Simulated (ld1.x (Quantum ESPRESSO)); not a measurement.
# V: generating and testing an RRKJ potential

Task: generate the file, and judge it by its errors in other configurations, its logarithmic derivatives, its ghosts and its cutoff.

The numbers are computed with ld1.x (Quantum ESPRESSO) 7.5 (PBEsol, scalar-relativistic, spin-unpolarised reference atom).

### Step 1. Starting point

The settings as typed:

| Quantity | Value |
| --- | --- |
| element | vanadium (V, Z = 23) |
| type | norm-conserving RRKJ (Kleinman–Bylander form) |
| frozen core | [Ar] |
| valence charge | 5 |
| reference configuration | 3d3 4s2 4p0 |
| partial waves | 4s (bound): rc 2.70 bohr; 4p (bound, empty): rc 3.70 bohr; 3d (bound): rc 1.55 bohr |
| local potential | the d channel |
| core correction | Bessel-smoothed model core inside 1.50 bohr |

### Step 2. The generation run

Contents of V.in:

```
 &input
   title='V', zed=23., rel=1, dft='PBESOL', iswitch=3,
   config='[Ar] 3d3 4s2 4p0',
   nld=3, rlderiv=4.00, eminld=-2.0, emaxld=5.0, deld=0.02
 /
 &inputp
   pseudotype=2, tm=.false., rho0=0.02, lloc=2,
   nlcc=.true., new_core_ps=.true., rcore=1.50,
   file_pseudopw='V.UPF', file_wfcaegen='ae.wfc', file_wfcncgen='nc.wfc', file_beta='beta', file_chi='chi'
 /
3
4S  1  0   2.00   0.00  2.70  2.70  0.0
4P  2  1   0.00   0.00  3.70  3.70  0.0
3D  3  2   3.00   0.00  1.55  1.55  0.0
 &test
   configts(1)='3d3 4s2 4p0'
 /
```

Command:

```console
$ ld1.x < V.in > V.out
```

What the program wrote to V.out (without the banner and most projector matrices):

```text
     Program LD1 v.7.5
     --------------------------- All-electron run ----------------------------

     V
     scalar relativistic calculation

     atomic number is 23.00
     dft =PBESOL   lsd =0 sic =0 latt =0  beta=0.20 tr2=1.0E-14
     Exchange-correlation= PBESOL
                           (   1   4  10   8   0   0   0)
     mesh =1181 r(mesh) = 100.93793 a.u. xmin = -7.00 dx = 0.01250
     1 Ry =  13.60569312 eV, c = 137.03599908

     n l     nl                  e(Ry)          e(Ha)          e(eV)
     1 0     1S 1( 2.00)      -393.8337      -196.9169     -5358.3810
     2 0     2S 1( 2.00)       -44.2380       -22.1190      -601.8891
     2 1     2P 1( 6.00)       -36.9544       -18.4772      -502.7899
     3 0     3S 1( 2.00)        -5.1474        -2.5737       -70.0346
     3 1     3P 1( 6.00)        -3.2300        -1.6150       -43.9468
     3 2     3D 1( 3.00)        -0.3810        -0.1905        -5.1837
     4 0     4S 1( 2.00)        -0.3466        -0.1733        -4.7157
     4 1     4P 1( 0.00)        -0.1048        -0.0524        -1.4254

     final scf error:  4.9E-15 reached in  28 iterations

     Etot =   -1895.971570 Ry,    -947.985785 Ha,  -25796.007356 eV

     Ekin =    1913.287696 Ry,     956.643848 Ha,   26031.605244 eV
     Encl =   -4514.877961 Ry,   -2257.438980 Ha,  -61428.044020 eV
     Eh   =     793.754128 Ry,     396.877064 Ha,   10799.575083 eV
     Exc  =     -88.135434 Ry,     -44.067717 Ha,   -1199.143662 eV

     normalization and overlap integrals

     s(1S/1S) =  1.000000  <r> =   0.0665  <r2> =    0.0059  r(max) =   0.0435
     s(2S/2S) =  1.000000  <r> =   0.3085  <r2> =    0.1125  r(max) =   0.2565
     s(2P/2P) =  1.000000  <r> =   0.2743  <r2> =    0.0927  r(max) =   0.2074
     s(3S/3S) =  1.000000  <r> =   0.9493  <r2> =    1.0402  r(max) =   0.8204
     s(3P/3P) =  1.000000  <r> =   1.0173  <r2> =    1.2210  r(max) =   0.8411
     s(3D/3D) =  1.000000  <r> =   1.4493  <r2> =    2.8542  r(max) =   0.8954
     s(4S/4S) =  1.000000  <r> =   3.3373  <r2> =   12.8724  r(max) =   2.7580
     s(4P/4P) =  1.000000  <r> =   4.6680  <r2> =   25.8837  r(max) =   3.6310

     ------------------------ End of All-electron run ------------------------

     --------------------- Generating NC pseudopotential ---------------------

      Generating local pot.: lloc=2, matching radius rcloc =   1.5500

      Computing core charge for nlcc:

       r > 1.51 : true rho core
      Core charge pseudized with two Bessel functions
      Integrated core pseudo-charge :   8.69

      Wfc   4S  rcut= 2.690  Estimated cut-off energy=        6.09 Ry
      Using 4 Bessel functions for this wfc, rho(0) = 0.020
      This function has    0 nodes for 0 < r <    2.690

      Wfc   4P  rcut= 3.723  Estimated cut-off energy=       12.55 Ry
      This function has    0 nodes for 0 < r <    3.723

     ------------------- End of pseudopotential generation -------------------

     [... the all-electron block is printed once more ...]


     Computing logarithmic derivative in   3.98794
     Computing logarithmic derivative in   3.98794
     Computing the partial wave expansion
     R is outside the sphere for l=    0 j= 0.00
     R is outside the sphere for l=    1 j= 0.00
       no projector for channel:   2

     ---------------------- Testing the pseudopotential ----------------------

     V
     scalar relativistic calculation

     atomic number is 23.00   valence charge is  5.00
     dft =PBESOL   lsd =0 sic =0 latt =0  beta=0.20 tr2=1.0E-14
     mesh =1181 r(mesh) = 100.93793 xmin = -7.00 dx = 0.01250

     n l     nl             e AE (Ry)        e PS (Ry)    De AE-PS (Ry)
     3 2     3D   1( 3.00)       -0.38100       -0.38100        0.00000
     1 0     4S   1( 2.00)       -0.34660       -0.34660        0.00000
     2 1     4P   1( 0.00)       -0.10476       -0.10476        0.00000

     eps = 4.2E-15  iter = 14

     Etot =   -1895.971570 Ry,    -947.985785 Ha,  -25796.007356 eV
     Etotps =   -25.123406 Ry,     -12.561703 Ha,    -341.821349 eV

     Ekin =      23.339321 Ry,      11.669661 Ha,     317.547641 eV
     Encl =     -42.348222 Ry,     -21.174111 Ha,    -576.176917 eV
     Ehrt =      10.889582 Ry,       5.444791 Ha,     148.160308 eV
     Ecxc =     -18.053278 Ry,      -9.026639 Ha,    -245.627365 eV
     (Ecc =     -12.818768 Ry,      -6.409384 Ha,    -174.408229 eV)
     Epseu=       1.049192 Ry,       0.524596 Ha,      14.274983 eV

     ---------------------- End of pseudopotential test ----------------------
```

Run time: 1.4 s. Hardware: 1 thread of Neoverse-V1, shared host. (Generation and the later configuration tests together.)

All-electron and pseudo partial waves u(r) = r·R(r), from the program's wave files:

```
r (bohr)    4p AE   4p PS    4s AE   4s PS
   0.185   0.1044  0.0018   0.1544  0.0630
   0.370  -0.0258  0.0073  -0.0008  0.1120
   0.555  -0.1494  0.0172  -0.2135  0.1401
   0.740  -0.1853  0.0326  -0.2632  0.1511
   0.925  -0.1530  0.0541  -0.1857  0.1576
   1.110  -0.0846  0.0825  -0.0499  0.1750
   1.295  -0.0026  0.1175   0.0976  0.2141
   1.480   0.0802  0.1585   0.2331  0.2765
   1.665   0.1574  0.2039   0.3468  0.3541
   1.850   0.2264  0.2515   0.4364  0.4332
   2.035   0.2862  0.2989   0.5033  0.5010
   2.220   0.3371  0.3437   0.5504  0.5504
   2.405   0.3795  0.3838   0.5805  0.5809
   2.590   0.4140  0.4176   0.5964  0.5964
   2.775   0.4412  0.4445   0.6006  0.6006
   2.960   0.4618  0.4644   0.5954  0.5954
   3.145   0.4764  0.4781   0.5827  0.5827
   3.330   0.4858  0.4865   0.5644  0.5644
   3.515   0.4904  0.4906   0.5418  0.5418
   3.700   0.4910  0.4910   0.5162  0.5162
   3.885   0.4881  0.4881   0.4886  0.4886
   4.070   0.4822  0.4822   0.4598  0.4598
   4.255   0.4738  0.4738   0.4305  0.4305
   4.440   0.4635  0.4635   0.4014  0.4014
   4.625   0.4515  0.4515   0.3728  0.3728
   4.810   0.4383  0.4383   0.3451  0.3451
```

### Step 3. Transferability test

Contents of V.test.in:

```
 &input
   title='V', zed=23., rel=1, dft='PBESOL', iswitch=2,
   config='[Ar] 3d3 4s2 4p0'
 /
 &test
   file_pseudo='V.UPF', nconf=8,
   configts(1)='3d3 4s2 4p0',
   configts(2)='3d3 4s1 4p0',
   configts(3)='3d3 4s0 4p0',
   configts(4)='3d2 4s0 4p0',
   configts(5)='3d4 4s1 4p0',
   configts(6)='3d2 4s2 4p1',
   configts(7)='3d2 4s2 4p0',
   configts(8)='3d3.5 4s1.5 4p0'
 /
```

Command:

```console
$ ld1.x < V.test.in > V.test.out
```

V.test.out, the pseudopotential blocks, each with the warnings that came before it:

```text
     ---------------------- Testing the pseudopotential ----------------------

     V
     scalar relativistic calculation

     atomic number is 23.00   valence charge is  5.00
     dft =PBESOL   lsd =0 sic =0 latt =0  beta=0.20 tr2=1.0E-14
     mesh =1181 r(mesh) = 100.93793 xmin = -7.00 dx = 0.01250

     n l     nl             e AE (Ry)        e PS (Ry)    De AE-PS (Ry)
     3 2     3D   1( 3.00)       -0.38100       -0.38100        0.00000
     1 0     4S   1( 2.00)       -0.34660       -0.34660        0.00000
     2 1     4P   1( 0.00)       -0.10476       -0.10476        0.00000

     eps = 5.1E-15  iter = 18

     Etot =   -1895.971570 Ry,    -947.985785 Ha,  -25796.007356 eV
     Etotps =   -25.123406 Ry,     -12.561703 Ha,    -341.821355 eV

     Ekin =      23.339322 Ry,      11.669661 Ha,     317.547648 eV
     Encl =     -42.348224 Ry,     -21.174112 Ha,    -576.176935 eV
     Ehrt =      10.889582 Ry,       5.444791 Ha,     148.160314 eV
     Ecxc =     -18.053279 Ry,      -9.026639 Ha,    -245.627368 eV
     (Ecc =     -12.818768 Ry,      -6.409384 Ha,    -174.408229 eV)
     Epseu=       1.049192 Ry,       0.524596 Ha,      14.274985 eV

     ---------------------- End of pseudopotential test ----------------------

     ---------------------- Testing the pseudopotential ----------------------

     V
     [...]
     n l     nl             e AE (Ry)        e PS (Ry)    De AE-PS (Ry)
     3 2     3D   1( 3.00)       -0.93007       -0.92680       -0.00327
     1 0     4S   1( 1.00)       -0.80127       -0.80178        0.00051
     2 1     4P   1( 0.00)       -0.50029       -0.50062        0.00033

     eps = 7.0E-15  iter = 11

     Etot =   -1895.401986 Ry,    -947.700993 Ha,  -25788.257764 eV
     Etotps =   -24.553610 Ry,     -12.276805 Ha,    -334.068881 eV
     dEtot_ae =       0.569584 Ry
     dEtot_ps =       0.569796 Ry,   Delta E=      -0.000212 Ry

     [...]
     ---------------------- End of pseudopotential test ----------------------

     Warning: n=2, l=1 expected 0 nodes, found 1
     ---------------------- Testing the pseudopotential ----------------------

     V
     [...]
     n l     nl             e AE (Ry)        e PS (Ry)    De AE-PS (Ry)
     3 2     3D   1( 3.00)       -1.56314       -1.56132       -0.00181
     1 0     4S   1( 0.00)       -1.29150       -1.29609        0.00459
     2 1     4P   1( 0.00)       -0.93631       -1.09554        0.15923  !

     eps = 1.7E-15  iter = 10

     Etot =   -1894.358087 Ry,    -947.179044 Ha,  -25774.054802 eV
     Etotps =   -23.507678 Ry,     -11.753839 Ha,    -319.838253 eV
     dEtot_ae =       1.613483 Ry
     dEtot_ps =       1.615728 Ry,   Delta E=      -0.002245 Ry

     [...]
     ---------------------- End of pseudopotential test ----------------------

     ---------------------- Testing the pseudopotential ----------------------

     V
     [...]
     n l     nl             e AE (Ry)        e PS (Ry)    De AE-PS (Ry)
     3 2     3D   1( 2.00)       -2.71285       -2.78380        0.07095  !
     1 0     4S   1( 0.00)       -2.01921       -2.05542        0.03621  !
     2 1     4P   1( 0.00)       -1.58483       -1.58483        0.00000

     eps = 4.2E-15  iter = 10

     Etot =   -1892.237664 Ry,    -946.118832 Ha,  -25745.204971 eV
     Etotps =   -21.357481 Ry,     -10.678741 Ha,    -290.583339 eV
     dEtot_ae =       3.733906 Ry
     dEtot_ps =       3.765925 Ry,   Delta E=      -0.032018 Ry

     [...]
     ---------------------- End of pseudopotential test ----------------------

     ---------------------- Testing the pseudopotential ----------------------

     V
     [...]
     n l     nl             e AE (Ry)        e PS (Ry)    De AE-PS (Ry)
     3 2     3D   1( 4.00)       -0.17940       -0.17289       -0.00651  !
     1 0     4S   1( 1.00)       -0.28537       -0.29114        0.00577  !
     2 1     4P   1( 0.00)       -0.07520       -0.08003        0.00483

     eps = 6.5E-15  iter = 17

     Etot =   -1895.928879 Ry,    -947.964439 Ha,  -25795.426508 eV
     Etotps =   -25.072696 Ry,     -12.536348 Ha,    -341.131407 eV
     dEtot_ae =       0.042692 Ry
     dEtot_ps =       0.050710 Ry,   Delta E=      -0.008019 Ry

     [...]
     ---------------------- End of pseudopotential test ----------------------

     BEWARE! Errors in PS-KS equations
     ---------------------- Testing the pseudopotential ----------------------

     V
     [...]
     n l     nl             e AE (Ry)        e PS (Ry)    De AE-PS (Ry)
     3 2     3D   1( 2.00)       -0.78132       -1.31038        0.52906  !
     1 0     4S   1( 2.00)       -0.48245       -0.91939        0.43694  !
     2 1     4P   1( 1.00)       -0.19014       -0.19014        0.00000

     eps = 7.1E-15  iter = 36

     Etot =   -1895.545078 Ry,    -947.772539 Ha,  -25790.204636 eV
     Etotps =   -24.492211 Ry,     -12.246105 Ha,    -333.233505 eV
     dEtot_ae =       0.426492 Ry
     dEtot_ps =       0.631195 Ry,   Delta E=      -0.204703 Ry

     [...]
     ---------------------- End of pseudopotential test ----------------------

     ---------------------- Testing the pseudopotential ----------------------

     V
     [...]
     n l     nl             e AE (Ry)        e PS (Ry)    De AE-PS (Ry)
     3 2     3D   1( 2.00)       -1.28108       -1.31038        0.02930  !
     1 0     4S   1( 2.00)       -0.92104       -0.91939       -0.00165
     2 1     4P   1( 0.00)       -0.58508       -0.58508        0.00000

     eps = 8.6E-15  iter = 13

     Etot =   -1895.163386 Ry,    -947.581693 Ha,  -25785.011448 eV
     Etotps =   -24.302068 Ry,     -12.151034 Ha,    -330.646479 eV
     dEtot_ae =       0.808184 Ry
     dEtot_ps =       0.821338 Ry,   Delta E=      -0.013154 Ry

     [...]
     ---------------------- End of pseudopotential test ----------------------

     ---------------------- Testing the pseudopotential ----------------------

     V
     [...]
     n l     nl             e AE (Ry)        e PS (Ry)    De AE-PS (Ry)
     3 2     3D   1( 3.50)       -0.26637       -0.25979       -0.00658  !
     1 0     4S   1( 1.50)       -0.31267       -0.31493        0.00225
     2 1     4P   1( 0.00)       -0.08798       -0.09031        0.00233

     eps = 9.5E-15  iter = 16

     Etot =   -1895.967749 Ry,    -947.983874 Ha,  -25795.955359 eV
     Etotps =   -25.117069 Ry,     -12.558535 Ha,    -341.735134 eV
     dEtot_ae =       0.003822 Ry
     dEtot_ps =       0.006337 Ry,   Delta E=      -0.002515 Ry

     [...]
     ---------------------- End of pseudopotential test ----------------------
```

1 test gave no usable energy difference (3d2 4s2 4p1).

The tests as a table, with energies relative to 3d3 4s2 4p0. A star marks tests that logged a warning.

| valence configuration | charge | ΔE all-electron (eV) | error AE − PS (meV) |
| --- | --- | --- | --- |
| 3d3 4s1 4p0 | +1 | 7.750 | -2.9 |
| 3d3 4s0 4p0 * | +2 | 21.953 | -31 |
| 3d2 4s0 4p0 | +3 | 50.802 | -436 |
| 3d4 4s1 4p0 | 0 | 0.581 | -109 |
| 3d2 4s2 4p0 | +1 | 10.996 | -179 |
| 3d3.5 4s1.5 4p0 | 0 | 0.052 | -34 |

### Step 4. Does it scatter like the atom?

Taken from the files of the generation run. The phase is arctan(r·u′/u) with u = r·R, unwrapped, with energies in Ry. A pole is an energy at which the radial function vanishes at the test radius. The pseudo phase is shifted by a multiple of π to meet the all-electron one at the reference energy. Levels narrower than the energy grid can be missing from the poles. The last column is the largest difference on the grid between −1 and +1 Ry.

| channel | radius (bohr) | reference (Ry) | poles AE | poles PS | window around the reference with phases within 0.05 rad (Ry) | largest difference near zero (rad) |
| --- | --- | --- | --- | --- | --- | --- |
| s | 3.99 | -0.35 | 0.07, 3.19 | 0.07, 2.04, 4.35 | below 0.8 | 0.073 |
| p | 3.99 | -0.10 | 0.60, 3.80 | 0.59, 3.40 | below 1.5 | 0.006 |
| d | 3.99 | -0.38 | -0.35, 1.58, 4.79 | -0.35, 1.62 | below 2.6 | 0.031 |

Phases (rad) along the scan:

```
E (Ry)    s AE    s PS    d AE    d PS
 -2.00   1.368   1.368   1.394   1.394
 -1.52   1.323   1.323   1.368   1.368
 -1.04   1.220   1.220   1.325   1.325
 -0.56   0.567   0.565   1.188   1.188
 -0.08  -1.469  -1.470  -1.923  -1.922
  0.40  -1.698  -1.707  -2.580  -2.564
  0.88  -1.897  -1.970  -4.341  -4.327
  1.36  -2.802  -3.971  -4.649  -4.641
  1.84  -4.343  -4.627  -4.772  -4.762
  2.32  -4.579  -4.833  -4.899  -4.875
  2.80  -4.667  -6.361  -5.313  -5.158
  3.28  -4.721  -7.673  -7.365  -7.093
  3.76  -4.769  -7.790  -7.700  -7.652
  4.24  -4.827  -7.844  -7.794  -7.769
  4.72  -4.932  -7.885  -7.847  -7.826
```

### Step 5. Plane-wave convergence, by spherical Bessel functions

This step uses the generator's waves and projectors in a separate script. Basis: spherical Bessel functions vanishing at 20 bohr, q² up to the cutoff; potential fixed at the reference.

All-electron valence levels (Ry): 4s -0.3466, 4p -0.1048, 3d -0.3810. The lowest levels of each channel (Ry) by cutoff; the last column sums, over occupied levels, occupation times the distance from the level at 400 Ry. A positive value at high cutoff is not a bound level.

```
cutoff (Ry)     s #1     s #2     p #1     p #2     d #1    f #1  Σ f·Δε (mRy)
          8  -1.1591  -0.2038  -0.1046   0.0451   0.0456  0.1074        1565.5
         15  -5.3050  -0.3380  -0.9837  -0.1048   0.0424  0.1074        1287.4
         21  -7.4595  -0.3462  -2.6408  -0.1048   0.0354  0.1074        1250.1
         35  -8.8300  -0.3466  -5.0572  -0.1048  -0.0604  0.1074         961.8
         50  -9.2721  -0.3466  -5.7774  -0.1048  -0.2796  0.1074         304.3
         70  -9.3453  -0.3466  -5.9811  -0.1048  -0.3698  0.1074          33.6
         90  -9.3469  -0.3466  -5.9977  -0.1048  -0.3805  0.1074           1.6
        100  -9.3472  -0.3466  -5.9978  -0.1048  -0.3809  0.1074           0.4
        120  -9.3482  -0.3466  -5.9983  -0.1048  -0.3809  0.1074           0.3
        400  -9.3487  -0.3466  -5.9991  -0.1048  -0.3810  0.1074           0.0
```

The sum stays within 10 mRy from 90 Ry and within 1 mRy from 100 Ry. The sum leaves out empty levels, which can need more. Ghost test: ghost states, bound below the all-electron valence or empty levels of the same l: s at -127.2 eV, p at -81.6 eV.

### Step 6. Summary of results

| quantity | value |
| --- | --- |
| cutoffs for 10 and 1 mRy, occupied levels | 90 Ry and 100 Ry |
| bound ghosts | s at -127.20 eV, p at -81.62 eV |
| largest test error (AE − PS) | -436 meV, for 3d2 4s0 4p0 (1 test unsolved) |
| largest phase difference near zero energy, channels read | 0.073 rad |

What this shows: A bound ghost (s, p) makes it unfit for use: electrons can fall into a state that the atom doesn't have. The worst unpolarised test, 3d2 4s0 4p0, is off by 436 meV on 50.8 eV; by total energies transferability rates as poor. That test lies far up in energy; among those under 40 eV, nearer to bonding, the largest error is 179 meV. Of the tests 1 gave no usable energy difference, which is a warning in itself. The potential is hard: the looser tolerance needs 90 Ry. The slowest occupied level is 3d: taken alone it needs 90 Ry to come within 1 mRy, against 21 Ry for 4s. Near zero energy the largest phase difference among the channels read is 0.07 rad, in the s channel.
